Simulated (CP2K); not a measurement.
**BSi2H6OF (SMILES B[Si](O)(F)[SiH3]): MNDO**

Aim: the energy difference between two shapes of BSi2H6OF at MNDO, from 2 runs. 

The calculation is run with CP2K 2026.2.

3 further runs of the same task are left out: 1 that didn't finish, 2 set aside as unsound or not needed.

**1. The structure to begin with**

BSi2H6OF: 11 atoms, total charge 0, spin state singlet. As SMILES, `B[Si](O)(F)[SiH3]`. The shape is that of a GFN2-xTB optimisation. This is one conformer, not always the lowest.

Bond lengths: B1–Si2 1.936 Å, Si2–O3 1.637 Å, Si2–F4 1.645 Å, Si2–Si5 2.331 Å, B1–H6 1.169 Å, B1–H7 1.168 Å, O3–H8 0.954 Å, Si5–H9 1.469 Å, Si5–H10 1.470 Å, Si5–H11 1.467 Å. Some angles: B1–Si2–O3 111.2°, B1–Si2–F4 113.2°, B1–Si2–Si5 116.6°, O3–Si2–F4 102.2°, O3–Si2–Si5 110.1°, F4–Si2–Si5 102.4°, Si2–B1–H6 121.1°, Si2–B1–H7 121.6°, Si2–O3–H8 122.2°, Si2–Si5–H9 111.7°.

**2. Energy and forces at MNDO**

gas.inp

```
&GLOBAL
 PROJECT gas
 RUN_TYPE ENERGY_FORCE
 PRINT_LEVEL MEDIUM
&END

&FORCE_EVAL
 METHOD QS
 &DFT
  &QS
   METHOD MNDO
   EPS_DEFAULT 1.0E-10
   &SE
    &COULOMB
     CUTOFF [angstrom] 50
     RC_RANGE [angstrom] 0
    &END
    &EXCHANGE
     CUTOFF [angstrom] 50
     RC_RANGE [angstrom] 0
    &END
   &END
  &END
  # no periodic images
  &POISSON
   PERIODIC NONE
   POISSON_SOLVER ANALYTIC
  &END
  # self-consistent field
  &SCF
   SCF_GUESS ATOMIC
   EPS_SCF 1.0E-07
   MAX_SCF 100
   &DIAGONALIZATION
    ALGORITHM STANDARD
   &END
   &MIXING
    METHOD DIRECT_P_MIXING
    ALPHA 0.4
   &END
  &END
  # extra output
  &PRINT
   &MOMENTS
    PERIODIC F
    REFERENCE COM
    MAX_MOMENT 1
   &END
   &MO ON
    ENERGIES T
    OCCUPATION_NUMBERS T
    NDIGITS 6
    &EACH
     QS_SCF 0
    &END
    ADD_LAST NUMERIC
   &END
   &HIRSHFELD OFF
   &END
  &END
 &END
 # structure
 &SUBSYS
  # box in angstrom
  &CELL
   ABC 13.5 11.9 11.5
   PERIODIC NONE
  &END
  &COORD
   B     -2.022350     0.328480     0.445250
   Si    -0.327400    -0.554130     0.133920
   O      0.189060    -1.332190     1.478090
   F     -0.425960    -1.779050    -0.960180
   Si     1.389190     0.759620    -0.739260
   H     -2.807370     0.448480    -0.413130
   H     -2.243670     0.891990     1.444060
   H      0.848270    -2.020890     1.445930
   H      1.698520     1.899550     0.133540
   H      2.656470     0.037010    -0.918190
   H      1.045250     1.321130    -2.050020
  &END
  &TOPOLOGY
   &CENTER_COORDINATES
   &END
  &END
 &END
 # extra output
 &PRINT
  &FORCES ON
  &END
 &END
&END
```

On the command line:

```
$ OMP_NUM_THREADS=1 cp2k.psmp -i gas.inp > gas.out 2>&1
```

The program printed:

```text
CP2K| version string:                                       CP2K version 2026.2
[...]
 GLOBAL| Method name                                                        CP2K
[...]
 GLOBAL| Run type                                                   ENERGY_FORCE
[...]
                             - Atoms:                                         11
[...]
                             - Spherical basis functions:                     26
[...]
 Number of electrons:                                                         30
[...]
     1 P_Mix/Diag. 0.40E+00    0.0     0.71658208       -35.4162405747 -3.54E+01
[...]
    27 DIIS/Diag.  0.61E-07    0.0     0.00000010       -41.6591537997 -4.97E-14
  *** SCF run converged in    27 steps ***
  Core-core repulsion energy [eV]:                           1949.53974111178923
  Core Hamiltonian energy [eV]:                             -1844.10087473343378
  Two-electron integral energy [eV]:                        -2478.08418312238155
  Electronic energy [eV]:                                   -3083.14296629462433
  Total energy [eV]:                                        -1133.60322518283510
  Atomic reference energy [eV]:                              1128.22772387565738
  Heat of formation [kcal/mol]:                              -123.96201483609467
[...]
 SE_DIPOLE| Moment [Debye]         -0.79567977      -0.71291906      -0.17065143
 SE_DIPOLE| Derivative [a.u.]       0.00000000       0.00000000       0.00000000
 ENERGY| Total FORCE_EVAL ( QS ) energy [hartree]            -41.659153799695702
 FORCES| Atomic forces [hartree/bohr]
 FORCES|   Atom     x               y               z               |f|
 FORCES|      1  5.29029437E-03  2.03339168E-03 -1.84617708E-03   5.96072697E-03
 FORCES|      2  1.36737652E-02 -2.79595706E-03 -4.38695581E-02   4.60361527E-02
 FORCES|      3  1.99122969E-02 -2.46379543E-02  1.17589874E-02   3.37905630E-02
 FORCES|      4 -3.50336042E-03  1.66592291E-02  2.11695032E-02   2.71652594E-02
 FORCES|      5  1.63644694E-02  1.98341346E-02 -6.33562933E-03   2.64826161E-02
 FORCES|      6  1.59664166E-03  8.71236301E-04  9.11941014E-03   9.29902998E-03
 FORCES|      7 -3.66930043E-03 -2.77105126E-03 -7.78225330E-03   9.03913476E-03
 FORCES|      8 -1.71825001E-02  1.55663081E-02  1.98622012E-03   2.32700092E-02
 FORCES|      9 -8.29633239E-03 -2.49178932E-02 -1.76731820E-02   3.16555192E-02
 FORCES|     10 -2.93595196E-02  1.30539757E-02  5.15876165E-03   3.25422878E-02
 FORCES|     11  5.17354534E-03 -1.28954197E-02  2.83139173E-02   3.15394250E-02
 FORCES| Sum    -5.27355937E-16  1.20736754E-15 -4.71844785E-16
 FORCES| Total atomic force                                       1.39945638E-15
[...]
```

Wall time 1 s (1 thread of Intel Xeon Platinum 8488C (Sapphire Rapids), shared host); peak memory 0.18 GiB.

**3. The distorted shape, same level**

mol.inp

```
&GLOBAL
    PROJECT_NAME mol
    RUN_TYPE ENERGY_FORCE
    PRINT_LEVEL MEDIUM
&END GLOBAL

&FORCE_EVAL
    METHOD QS
    &DFT
        &QS
            METHOD MNDO
            EPS_DEFAULT 1.0E-10
            &SE
                &COULOMB
                    CUTOFF [angstrom] 50
                    RC_RANGE [angstrom] 0
                &END COULOMB
                &EXCHANGE
                    CUTOFF [angstrom] 50
                    RC_RANGE [angstrom] 0
                &END EXCHANGE
            &END SE
        &END QS
        &POISSON
            PERIODIC NONE
            POISSON_SOLVER ANALYTIC
        &END POISSON
        &SCF
            SCF_GUESS ATOMIC
            EPS_SCF 1.0E-07
            MAX_SCF 100
            &DIAGONALIZATION
                ALGORITHM STANDARD
            &END DIAGONALIZATION
            &MIXING
                METHOD DIRECT_P_MIXING
                ALPHA 0.4
            &END MIXING
        &END SCF
        &PRINT
            &MOMENTS
                PERIODIC F
                REFERENCE COM
                MAX_MOMENT 1
            &END MOMENTS
            &MO ON
                ENERGIES T
                OCCUPATION_NUMBERS T
                NDIGITS 6
                &EACH
                    QS_SCF 0
                &END EACH
                ADD_LAST NUMERIC
            &END MO
            &HIRSHFELD OFF
            &END HIRSHFELD
        &END PRINT
    &END DFT
    &SUBSYS
        &CELL
            ABC 13.5 11.9 11.5
            PERIODIC NONE
        &END CELL
        &COORD
            B     -2.016516     0.364809     0.461562
            Si    -0.323157    -0.552841     0.128160
            O      0.198936    -1.337236     1.490313
            F     -0.397919    -1.791009    -0.963278
            Si     1.415375     0.748197    -0.726773
            H     -2.799078     0.464399    -0.390182
            H     -2.248467     0.869111     1.439052
            H      0.848086    -2.017829     1.451356
            H      1.672136     1.918357     0.143310
            H      2.669375     0.014954    -0.942753
            H      1.031208     1.301611    -2.054232
        &END COORD
        &TOPOLOGY
            &CENTER_COORDINATES
            &END CENTER_COORDINATES
        &END TOPOLOGY
    &END SUBSYS
    &PRINT
        &FORCES ON
        &END FORCES
    &END PRINT
&END FORCE_EVAL
```

On the command line:

```
$ OMP_NUM_THREADS=1 cp2k.psmp -i mol.inp -o mol.out
```

The program printed:

```text
CP2K| version string:                                       CP2K version 2026.2
[...]
 GLOBAL| Method name                                                        CP2K
[...]
 GLOBAL| Run type                                                   ENERGY_FORCE
[...]
                             - Atoms:                                         11
[...]
                             - Spherical basis functions:                     26
[...]
 Number of electrons:                                                         30
[...]
     1 P_Mix/Diag. 0.40E+00    0.0     0.71714279       -35.4109572864 -3.54E+01
[...]
    25 DIIS/Diag.  0.77E-07    0.0     0.00000008       -41.6563550400 -1.85E-13
  *** SCF run converged in    25 steps ***
  Core-core repulsion energy [eV]:                           1944.48526698570663
  Core Hamiltonian energy [eV]:                             -1844.09976272949416
  Two-electron integral energy [eV]:                        -2467.82514262835412
  Electronic energy [eV]:                                   -3078.01233404367122
  Total energy [eV]:                                        -1133.52706705796436
  Atomic reference energy [eV]:                              1128.22772387565738
  Heat of formation [kcal/mol]:                              -122.20576661558033
[...]
 SE_DIPOLE| Moment [Debye]         -0.81417122      -0.84420412      -0.20324012
 SE_DIPOLE| Derivative [a.u.]       0.00000000       0.00000000       0.00000000
 ENERGY| Total FORCE_EVAL ( QS ) energy [hartree]            -41.656355039982792
 FORCES| Atomic forces [hartree/bohr]
 FORCES|   Atom     x               y               z               |f|
 FORCES|      1  1.56081164E-02 -1.96338052E-02 -2.14658165E-02   3.30133440E-02
 FORCES|      2  1.79630871E-02 -8.94716121E-03 -3.39749710E-02   3.94591288E-02
 FORCES|      3  5.62456580E-03 -8.44504498E-03  1.55923618E-03   1.02657558E-02
 FORCES|      4 -5.90245334E-03  2.16686054E-02  2.48507394E-02   3.34951737E-02
 FORCES|      5  8.92273573E-03  2.37197426E-02 -1.22909655E-02   2.81657458E-02
 FORCES|      6 -1.17852722E-03  3.18950518E-03  4.75363816E-03   5.84456547E-03
 FORCES|      7 -7.42740024E-03  1.07565999E-02  1.42357896E-02   1.93268834E-02
 FORCES|      8 -7.97461478E-03  5.90545325E-03  1.26667462E-03   1.00036655E-02
 FORCES|      9 -5.47129609E-03 -2.88556747E-02 -1.96284669E-02   3.53250868E-02
 FORCES|     10 -2.84006114E-02  1.48451613E-02  7.42601492E-03   3.28955808E-02
 FORCES|     11  8.23639803E-03 -1.42033815E-02  3.32681270E-02   3.70990913E-02
 FORCES| Sum    -3.46944695E-16 -1.87350135E-16  3.74700271E-16
 FORCES| Total atomic force                                       5.43940243E-16
[...]
```

Wall time 1.1 s (1 thread of Intel Xeon Platinum 8488C (Sapphire Rapids), shared host); peak memory 0.19 GiB.

**4. What came out**

At MNDO:

```
                                                  quantity            value
                                 first shape: total energy     -41.65915 Eh
                                first shape: dipole moment           1.08 D
                                  first shape: HOMO energy         -9.52 eV
    first shape: heat of formation at this unrelaxed shape  -124.0 kcal/mol
                     first shape: largest force on an atom       2.367 eV/Å
                             distorted shape: total energy     -41.65636 Eh
                            distorted shape: dipole moment           1.19 D
                              distorted shape: HOMO energy         -9.48 eV
distorted shape: heat of formation at this unrelaxed shape  -122.2 kcal/mol
                 distorted shape: largest force on an atom       2.029 eV/Å
                    energy change with the atoms displaced         0.076 eV
```

What this shows: With the atoms displaced the energy rises by 0.08 eV (1.8 kcal/mol). The first shape isn't relaxed at this level, so the change isn't measured from a minimum. The largest force (first shape) is 2.37 eV/Å: the shape isn't a stationary point for this species at this level.
